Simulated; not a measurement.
# Mo4C3: a trial structure relaxed, part 4 of 4

Where does this trial cell of Mo4C3 go when cell and atoms are let free?

DFT PBE, scalar-relativistic, plane waves, PAW. Earlier steps stand in the parts before.

## (6) Relaxation on the finer mesh

The end of the coarse run is made exact in the group found at a tolerance of 0.06 Å and reduced to its primitive cell.

Contents of input.yaml:

```yaml
crystal:
  lattice:
    - [6.4007513796, 0.0, 0.0]
    - [0.0, 6.4007513796, 0.0]
    - [0.0, 0.0, 2.8910660151]
  atoms:
    - { symbol: Mo, position: [0.2201431858, 0.5, 0.5] }
    - { symbol: Mo, position: [0.7798568142, 0.5, 0.5] }
    - { symbol: Mo, position: [0.5, 0.2201431858, 0.5] }
    - { symbol: Mo, position: [0.5, 0.7798568142, 0.5] }
    - { symbol: C, position: [0.0, 0.0, 0.5], spin: 1.28 }
    - { symbol: C, position: [0.0, 0.5, 0.0] }
    - { symbol: C, position: [0.5, 0.0, 0.0] }
basis:
  ecutwfc: 420
kpoints:
  mp_grid: { grid: [6, 6, 14] }
hamiltonian:
  xc: pbe
scf:
  occupations: { method: gaussian, width: 0.1 }
output:
  forces: true
  stress: true
  eigenvalues: true
  populations: true
magnetization:
  spin_polarized: true
relax:
  adjacent_minimum: "off"
  f_tol: 0.01
  max_steps: 80
  cell: { stress_tol: 0.05 }
```

Run with:

```sh
> dft run input.yaml --threads 1 --pin off --max-ram 2560MiB --backend cpu --events-out ev --progress --plain --runs-dir out
```

Log:

```text
Warning: RAYON_NUM_THREADS=1 ignored (pool sized by the plan → 1); use --threads N
Engine: dft, x86_64-unknown-linux-gnu
Pseudopotentials: kind: paw
Pseudopotential: Mo, paw, valence charge 14, recommended cutoff 420 eV (normal), Mo.paw
Pseudopotential: C, paw, valence charge 4, recommended cutoff 420 eV (normal), C.paw
Functional definition: PBE
  parameter kappa = 0.804
  parameter beta = 0.06672455060314922
  exchange = pbe_x(kappa = kappa, mu = beta*pi^2/3)
  correlation = pbe_c(beta = beta)
Crystal: 7 atoms, lattice volume = 118.446 Å³
Basis set: ecut = 420 eV, 2301 PW (Γ), exchange–correlation on 90×90×40 points (8 copies of the dense FFT grid, shifted against one another)
Bands: 42, of which v1, the nominal top of the filled ones, is band 34 counted from 1 (33 counted from 0)
Symmetry: 16 space group operations
Space group: P4/mmm (ITA 123), of the structure as read, at distance tolerance 4.9e-5 Å
Magnetic group: BNS 123.339 (UNI 999), of the structure as read, at distance tolerance 4.9e-5 Å
k-points: 80 of 504
Non-local potential: Mo, projectors of the file, l = 0: 3, l = 1: 2, l = 2: 2, l = 3: 1
Non-local potential: C, projectors of the file, l = 0: 2, l = 1: 2, l = 2: 1
PAW form: soft (Blöchl's): semilocal exchange-correlation on the pseudo side does not see the compensation charge
PAW one-centre angular grid: Mo, 590 points (default); XC on 64 Gauss nodes
PAW one-centre angular grid: C, 110 points (default); XC on 64 Gauss nodes
Starting moments: Σ|m| = 1.28 μB on 1 of 7 sites
Initial wavefunctions: pseudopotential atomic-orbital guess
Functional: x = pbe(κ = 0.804, μ = 0.2195149727645171), c = pbe(β = 0.06672455060314922)
SCF iter   1: F=—  HF=-20572.879727 eV  |F-HF|=—  |Δ(HF+E_count)|=         —  Δρ=7.09e-2 (↑7.09e-2 ↓7.08e-2)  dr2=3.44e1  dr2_m=1.30e-2  M=1.551 μB ∫|m|=1.588 μB  β_m=0.30  ethr=3.10e-3  ⟨swp⟩=5.7  Hψ=23963  notcnv=0
Mixer restart at iter 1: flushing history
preconditioner: auto → Kerker (q_TF=auto, 2.487 Å⁻¹)  [metal: Δε(μ)=0.003 eV  Ē_g=6.131 eV  σ=0.100 eV  W_gap=0.02  n_scr=30 (ndim 8)  ℏωp=20.5 eV  f_vac=0.000  D(μ)=4.90/eV (n_scr^D=38)]
spin=Collinear: Kerker preconditioning applied to the charge; magnetization (m = ρ↑ − ρ↓) channel mixes plain (no charge-response kernel on spin).
SCF iter   2: F=—  HF=-20567.233555 eV  |F-HF|=—  |Δ(HF+E_count)|=    5.65e0  Δρ=3.70e-2 (↑3.65e-2 ↓3.70e-2)  dr2=8.55e0  dr2_m=3.80e-3  M=1.515 μB ∫|m|=1.564 μB  β_m=0.44  ethr=3.10e-3  ⟨swp⟩=2.6  Hψ=12067  notcnv=0  defer=255
SCF iter   3: F=—  HF=-20565.461691 eV  |F-HF|=—  |Δ(HF+E_count)|=    1.77e0  Δρ=1.16e-2 (↑1.16e-2 ↓1.15e-2)  dr2=7.85e-1  dr2_m=7.19e-4  M=1.476 μB ∫|m|=1.532 μB  β_m=0.72  ethr=3.10e-3  ⟨swp⟩=2.4  Hψ=12026  notcnv=0  defer=274
SCF iter   4: F=—  HF=-20565.364522 eV  |F-HF|=—  |Δ(HF+E_count)|=   9.72e-2  Δρ=4.67e-3 (↑4.67e-3 ↓4.23e-3)  dr2=8.69e-2  dr2_m=2.71e-3  M=1.491 μB ∫|m|=1.547 μB  β_m=0.77  ethr=1.16e-3  ⟨swp⟩=2.1  Hψ=8824  notcnv=0  defer=248
SCF iter   5: F=—  HF=-20565.387092 eV  |F-HF|=—  |Δ(HF+E_count)|=         —  Δρ=2.92e-3 (↑2.92e-3 ↓1.47e-3)  dr2=2.43e-2  dr2_m=2.31e-3  M=1.573 μB ∫|m|=1.628 μB  β_m=0.77  ethr=1.28e-4  ⟨swp⟩=2.0  Hψ=10153  notcnv=0  defer=254
Mixer restart at iter 5: flushing history
SCF iter   6: F=—  HF=-20565.388818 eV  |F-HF|=—  |Δ(HF+E_count)|=   1.73e-3  Δρ=1.03e-3 (↑1.03e-3 ↓7.13e-4)  dr2=3.41e-3  dr2_m=3.35e-4  M=1.595 μB ∫|m|=1.650 μB  β_m=0.89  ethr=3.57e-5  ⟨swp⟩=2.0  Hψ=10696  notcnv=0  defer=256
SCF iter   7: F=—  HF=-20565.389498 eV  |F-HF|=—  |Δ(HF+E_count)|=   6.81e-4  Δρ=5.70e-4 (↑5.70e-4 ↓3.18e-4)  dr2=1.54e-3  dr2_m=5.43e-5  M=1.594 μB ∫|m|=1.651 μB  β_m=0.94  ethr=5.01e-6  ⟨swp⟩=2.0  Hψ=9537  notcnv=0  defer=256
SCF iter   8: F=—  HF=-20565.389906 eV  |F-HF|=—  |Δ(HF+E_count)|=   4.08e-4  Δρ=2.82e-4 (↑2.82e-4 ↓1.71e-4)  dr2=8.87e-4  dr2_m=1.15e-5  M=1.590 μB ∫|m|=1.648 μB  β_m=0.97  ethr=2.26e-6  ⟨swp⟩=2.0  Hψ=9431  notcnv=0  defer=256
SCF iter   9: F=—  HF=-20565.389827 eV  |F-HF|=—  |Δ(HF+E_count)|=   7.88e-5  Δρ=2.82e-4 (↑2.82e-4 ↓1.29e-4)  dr2=1.90e-4  dr2_m=1.99e-5  M=1.596 μB ∫|m|=1.652 μB  β_m=0.99  ethr=1.30e-6  ⟨swp⟩=2.0  Hψ=9075  notcnv=0  defer=256
SCF iter  10: F=—  HF=-20565.389868 eV  |F-HF|=—  |Δ(HF+E_count)|=   4.07e-5  Δρ=1.20e-4 (↑1.20e-4 ↓6.51e-5)  dr2=4.02e-5  dr2_m=3.00e-6  M=1.598 μB ∫|m|=1.655 μB  β_m=0.99  ethr=2.80e-7  ⟨swp⟩=2.0  Hψ=9458  notcnv=0  defer=256
SCF iter  11: F=—  HF=-20565.389861 eV  |F-HF|=—  |Δ(HF+E_count)|=   6.82e-6  Δρ=1.51e-5 (↑1.40e-5 ↓1.51e-5)  dr2=2.94e-6  dr2_m=2.19e-8  M=1.599 μB ∫|m|=1.656 μB  β_m=1.00  ethr=5.91e-8  ⟨swp⟩=2.0  Hψ=9284  notcnv=0  defer=256
SCF iter  12: F=—  HF=-20565.389862 eV  |F-HF|=—  |Δ(HF+E_count)|=   4.05e-7  Δρ=8.14e-6 (↑8.14e-6 ↓4.11e-6)  dr2=5.85e-7  dr2_m=2.13e-8  M=1.599 μB ∫|m|=1.656 μB  β_m=1.00  ethr=4.33e-9  ⟨swp⟩=2.0  Hψ=9276  notcnv=0  defer=256
SCF iter  13: F=—  HF=-20565.389862 eV  |F-HF|=—  |Δ(HF+E_count)|=   3.00e-8  Δρ=1.84e-6 (↑1.84e-6 ↓1.09e-6)  dr2=5.68e-9  dr2_m=1.46e-9  M=1.599 μB ∫|m|=1.656 μB  β_m=1.00  ethr=8.60e-10  ⟨swp⟩=1.9  Hψ=7555  notcnv=0  defer=256
SCF iter  14: F=-20565.389862 eV  HF=-20565.389862 eV  |F-HF|=2.91e-11  |Δ(HF+E_count)|=   3.99e-9  Δρ=2.86e-7 (↑2.86e-7 ↓2.29e-7)  dr2=3.71e-10  dr2_m=8.93e-12  M=1.599 μB ∫|m|=1.656 μB  ethr=8.36e-12  ⟨swp⟩=8.3  Hψ=24075  notcnv=0
SCF 1 converged in 14 iterations: F = -20565.389862 eV  dr2 = 3.71e-10
relax step   1: F+E_penalty+E_count = -20565.38986167 eV  Δ(F+E_penalty+E_count) = +0.000e0 eV  max|allowed force component| = 1.847e-1 eV/Å  Δτ_max = 0.0000 Å  P = +0.992 GPa  Ω = 118.446 Å³  (14 SCF iters, dr2 threshold 1.00e-7 eV, accepted)
[... 20 lines left out ...]
relax step   2: F+E_penalty+E_count = -20565.39650545 eV  Δ(F+E_penalty+E_count) = -6.644e-3 eV  max|allowed force component| = 1.127e-2 eV/Å  Δτ_max = 0.0071 Å  P = +0.040 GPa  Ω = 119.271 Å³  energy of the carried Pulay correction = -7.498e-4 eV  (9 SCF iters, dr2 threshold 7.00e-7 eV, accepted)
[... 12 lines left out ...]
relax step   3: F+E_penalty+E_count = -20565.39695416 eV  Δ(F+E_penalty+E_count) = -4.487e-4 eV  max|allowed force component| = 6.429e-3 eV/Å  Δτ_max = 0.0007 Å  P = -0.022 GPa  Ω = 119.267 Å³  energy of the carried Pulay correction = -7.463e-4 eV  (6 SCF iters, dr2 threshold 5.01e-7 eV, accepted)
[... 12 lines left out ...]
relax step   4: F+E_penalty+E_count = -20565.39771813 eV  Δ(F+E_penalty+E_count) = -7.640e-4 eV  max|allowed force component| = 6.409e-3 eV/Å  Δτ_max = 0.0000 Å  P = -0.015 GPa  Ω = 119.267 Å³  stress off target by 2.01e-2 GPa  SCF on the basis re-selected at this cell (its energy is not comparable with the rows above)  (8 SCF iters)
basis re-selected at this cell: Δ(F+E_penalty+E_count) = -7.640e-4 eV, ΔP = +0.007 GPa vs the last step (what re-selecting the basis moved, of the pressure what is left beyond the Pulay correction that the steps carried, after the strain that the cell walked since its last selection, with what the two solves' SCF thresholds leave and, on support functions, any second-order correction that the steps lacked; it is no measure of the basis error at this ecutwfc). This SCF's stress stands 2.01e-2 GPa from its target on what of the cell is left free (relax.cell.stress_tol is 5.00e-2 GPa) and its largest allowed force component is 6.41e-3 eV/Å (relax.f_tol is 1.00e-2 eV/Å): within both
SCF converged after 8 iterations
Magnetization: 1.6128 μB (34.8064 up, 33.1936 down)
Absolute magnetization: 1.6802 μB (∫|ρ↑−ρ↓|, with the PAW one-centre terms)
Spin contamination: 0.1373 ħ² per cell (⟨S²⟩ above its minimum at these occupations)
Per-site moments (μB) at R_I (Å): [(0.027252160945094556, 0.8350776862333461), (0.02725216094509458, 0.8350776862333463), (0.0272521609450949, 0.8350776862333463), (0.027252160945094788, 0.8350776862333463), (1.131983026741647, 1.1876654149540822), (0.005242489067277262, 0.8350776862333461), (0.005242489067277278, 0.8350776862333463)]
Free energy (F): -20565.397718 eV
Harris-Foulkes:  -20565.397718 eV  (|F-HF|=0.00e0)
Internal energy: -20565.376763 eV  (E = F + TS)
E sigma→0 (E₀):  -20565.387240 eV
Entropy (-TS):   -0.020955 eV (-2.994 meV/atom)
Fermi energy:    11.189037 eV
--- Per-component energies (eV) ---
  E_band       = -704.051651
  E_kinetic    = 2007.953955
  E_local      = -6476.933159  (includes V_loc(G=0)·N_el)
  E_nonlocal   = 658.568973
  E_hartree    = 2390.378814
  E_xc         = -868.047658
  E_vxc        = -1080.872683  (∫ρ·V_xc dr)
  E_paw        = -13100.819053  (= ΣΔE_a)
  E_vpaw       = -593.526378  (= ΣTr[D̂ρ^β])
  E_aug_tail   = 0.000189  (compensation charges beyond the density's cutoff)
  E_ewald      = -5176.478824
  E_smearing   = -0.020955  (= −TS)
  E_closure    = -0.000000  (closes the sum)
  Σ components = -20565.397718   (vs F -20565.397718, Δ=0.00e0)
--- Forces (eV/Å), atoms counted from 1 ---
  atom   1  Mo     0.00640865    -0.00000000     0.00000000
  atom   2  Mo    -0.00640865     0.00000000     0.00000000
  atom   3  Mo     0.00000000     0.00640865     0.00000000
  atom   4  Mo    -0.00000000    -0.00640865     0.00000000
  atom   5  C     -0.00000000    -0.00000000     0.00000000
  atom   6  C      0.00000000     0.00000000     0.00000000
  atom   7  C      0.00000000     0.00000000     0.00000000
  max |Σ_I F_I| component: 4.34e-18 eV/Å
--- Stress (GPa, compression-positive) ---
       -0.012239       0.000000       0.000000
        0.000000      -0.012239       0.000000
        0.000000       0.000000      -0.020055
  P = ⅓ Tr σ = -0.0148 GPa (-0.148 kbar)
--- Band table (eV; the first three rows and the last of 160) ---
  k-point 0 ↑: bands = ["-49.8550", "-49.6920", "-49.6920", "-49.6098", "-24.6145", "-24.2259", "-24.1324", "-24.1324", "-23.6800", "-23.6761", "-23.5303", "-23.5303", "-23.5015", "-23.3733", "-23.3733", "-23.2606", "0.0176", "0.5623", "1.7828", "5.7902", "5.7902", "7.0726", "7.0726", "7.2153", "7.2411", "7.8773", "8.7970", "9.0170", "9.2469", "9.2654", "9.3728", "9.3728", "11.6520", "11.6757", "11.6757", "11.7829", "11.7829", "12.5294", "12.5294", "13.2754", "13.3447", "13.3447"]
[... 3 lines left out ...]
--- Relaxed structure (3 steps of the walk, 3 accepted, 1 SCFs on fresh bases) ---
  F+E_penalty+E_count = -20565.39771813 eV   max|allowed force component| = 6.409e-3 eV/Å   (the final SCF, on the basis selected at the relaxed cell)
  cell:  # Å, volume = 119.2673 Å³
    - [6.436141002311421, -9.726796782638405e-34, 0.0]
    - [-9.726796782638405e-34, 6.436141002311421, 0.0]
    - [0.0, 0.0, 2.879188884737169]
  atoms:
    - { symbol: Mo, position: [0.22114755190324192, 0.49999999999999994, 0.49999999999999994] }
    - { symbol: Mo, position: [0.778852448096758, 0.49999999999999994, 0.49999999999999994] }
    - { symbol: Mo, position: [0.49999999999999994, 0.22114755190324192, 0.49999999999999994] }
    - { symbol: Mo, position: [0.49999999999999994, 0.778852448096758, 0.49999999999999994] }
    - { symbol: C, position: [6.291506108947022e-20, -3.8716960670443185e-20, 0.49999999999999994] }
    - { symbol: C, position: [6.291506108947014e-20, 0.49999999999999994, 0.0] }
    - { symbol: C, position: [0.49999999999999994, -3.871696067044318e-20, 0.0] }
--- Löwdin populations: 7 sites ---
  site symbol       q [e]    m [muB]
     0     Mo     13.6146     0.0483
     1     Mo     13.6146     0.0483
     2     Mo     13.6146     0.0483
     3     Mo     13.6146     0.0483
     4      C      4.2152     1.4100
     5      C      4.5123    -0.0000
     6      C      4.5123    -0.0000
  spilling = 0.004440 (of n_electrons = 68.000000)
```

It took 1.9 min on 1 thread of Intel Xeon 6975P-C (Granite Rapids), shared host; peak memory 0.81 GiB.

Step by step:

| step | energy from step 1 (eV/cell) | largest force component (eV/Å) | pressure (GPa) | volume (Å³) |
| --- | --- | --- | --- | --- |
| 1 | 0.0000 | 0.1847 | 0.99 | 118.45 |
| 2 | -0.0066 | 0.0113 | 0.04 | 119.27 |
| 3 | -0.0071 | 0.0064 | -0.02 | 119.27 |
| 4 | -0.0079 | 0.0064 | -0.01 | 119.27 |

Step 1 is the start. Step 4 repeats the geometry before it on a plane-wave basis chosen anew for that cell, so its energy need not be comparable with the rows above.

|  | before | after | change |
| --- | --- | --- | --- |
| a (Å) | 6.401 | 6.436 | +0.6 % |
| b (Å) | 6.401 | 6.436 | +0.6 % |
| c (Å) | 2.891 | 2.879 | -0.4 % |
| volume (Å³/atom) | 16.92 | 17.04 | +0.7 % |
| shortest distance (Å) | 2.019 | 2.024 | +0.3 % |
| space group (0.01 Å) | P4/mmm | P4/mmm | same |

The run keeps the 16 symmetry operations of the start, so it could not have lowered the symmetry.

Site by site:

```csv
atom,moment in the atom's sphere (μB),Löwdin electrons
Mo1,0.03,13.61
Mo2,0.03,13.61
Mo3,0.03,13.61
Mo4,0.03,13.61
C5,1.13,4.22
C6,0.01,4.51
C7,0.01,4.51
```

The Löwdin counts miss 0.30 of the 68 electrons, which the atomic orbitals do not span, so they are no charges.

## (7) Results

What follows sums up all 4 parts. Changes of volume or cell count from the first structure of part 1.

```
                              quantity                                                                      value
symmetry at the end (tolerance 0.05 Å)                                               space group P4/mmm (No. 123)
                     conventional cell  a = 6.436 Å, b = 6.436 Å, c = 2.879 Å, α = 90.00°, β = 90.00°, γ = 90.00°
                                volume                                                              17.04 Å³/atom
              energy over the elements                                                              +1.65 eV/atom
                       gap on the mesh                                                               none (metal)
                          total moment                                                               1.61 μB/cell
```

**Reading.** The space group P4/mmm (No. 123) is kept, and the volume per atom grows by 11.8 % from the first guess. With a positive formation energy it can't be a ground state. No finished test with a distortion of lower symmetry is shown, so the end may be a saddle point. Where forces pass 15 eV/Å atoms stand far too close, the PAW spheres overlap strongly and those numbers are rough. Other magnetic orders were not searched.
